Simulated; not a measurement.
# La4Zr4IO13: the cost of one run

Method: DFT, PBE, plane-wave PAW, default files, scalar-relativistic, as far as a step names no other.

### Step 1. The system as given

Symmetry: F-43m, No. 216, cubic system. Conventional cell: a = 10.786 Å, b = 10.786 Å, c = 10.786 Å, α = 90.00°, β = 90.00°, γ = 90.00°. La (site symmetry 3m) has 1 I at 2.34 Å and 7 O at 2.34 to 2.65 Å as nearest neighbours. Zr (site symmetry 3m) has 6 O at 2.09 Å as nearest neighbours. Around O (site symmetry 2mm) lie 2 Zr at 2.09 Å and 2 La at 2.65 Å. Around I (site symmetry -43m) lie 4 La at 2.34 Å. Around O (site symmetry -43m) lie 4 La at 2.34 Å.

As a file:

```
CELL_PARAMETERS angstrom
0.00000 5.39300 5.39300
5.39300 0.00000 5.39300
5.39300 5.39300 0.00000
ATOMIC_POSITIONS crystal
La 0.12500 0.12500 0.12500
La 0.62500 0.12500 0.12500
La 0.12500 0.12500 0.62500
La 0.12500 0.62500 0.12500
Zr 0.62500 0.62500 0.62500
Zr 0.12500 0.62500 0.62500
Zr 0.62500 0.62500 0.12500
Zr 0.62500 0.12500 0.62500
O 0.70500 0.29500 0.29500
O 0.54500 0.95500 0.54500
O 0.29500 0.70500 0.70500
O 0.95500 0.54500 0.95500
O 0.29500 0.70500 0.29500
O 0.54500 0.54500 0.95500
O 0.70500 0.29500 0.70500
O 0.95500 0.95500 0.54500
O 0.54500 0.95500 0.95500
O 0.29500 0.29500 0.70500
O 0.95500 0.54500 0.54500
O 0.70500 0.70500 0.29500
I 0.00000 0.00000 0.00000
O 0.25000 0.25000 0.25000
```

Atom 21 of the input is the impurity.

### Step 2. Gradients at the starting positions

input.yaml

```yaml
crystal:
  lattice:
    - [0.0, 5.393, 5.393]
    - [5.393, 0.0, 5.393]
    - [5.393, 5.393, 0.0]
  atoms:
    - { symbol: La, position: [0.125, 0.125, 0.125] }
    - { symbol: La, position: [0.625, 0.125, 0.125] }
    - { symbol: La, position: [0.125, 0.125, 0.625] }
    - { symbol: La, position: [0.125, 0.625, 0.125] }
    - { symbol: Zr, position: [0.625, 0.625, 0.625] }
    - { symbol: Zr, position: [0.125, 0.625, 0.625] }
    - { symbol: Zr, position: [0.625, 0.625, 0.125] }
    - { symbol: Zr, position: [0.625, 0.125, 0.625] }
    - { symbol: O, position: [0.705, 0.295, 0.295] }
    - { symbol: O, position: [0.545, 0.955, 0.545] }
    - { symbol: O, position: [0.295, 0.705, 0.705] }
    - { symbol: O, position: [0.955, 0.545, 0.955] }
    - { symbol: O, position: [0.295, 0.705, 0.295] }
    - { symbol: O, position: [0.545, 0.545, 0.955] }
    - { symbol: O, position: [0.705, 0.295, 0.705] }
    - { symbol: O, position: [0.955, 0.955, 0.545] }
    - { symbol: O, position: [0.545, 0.955, 0.955] }
    - { symbol: O, position: [0.295, 0.295, 0.705] }
    - { symbol: O, position: [0.955, 0.545, 0.545] }
    - { symbol: O, position: [0.705, 0.705, 0.295] }
    - { symbol: I, position: [0.0, 0.0, 0.0] }
    - { symbol: O, position: [0.25, 0.25, 0.25] }
total_charge: 1
kpoints:
  mp_grid: { grid: [3, 3, 3] }
scf:
  occupations: { method: fermi_dirac, width: 0.01 }
hamiltonian:
  xc: pbe
  pseudopotentials: { kind: paw }
output:
  forces: true
  stress: true
  populations: true
  efg:
    quadrupole_moments_barn: { La: 0.206, Zr: -0.176, O: -0.02558, I: -0.68822 }
    contact_densities: true
```

Run with:

```bash
> dft run input.yaml --threads 1 --pin off --max-ram 2560MiB --backend cpu --events-out ev --progress --plain --runs-dir out
```

**Question.** How long does this run take on 1 thread of Intel Xeon Platinum 8488C (Sapphire Rapids), shared host, and how much memory does it need?

About 32 s, with a peak of 0.85 GiB.
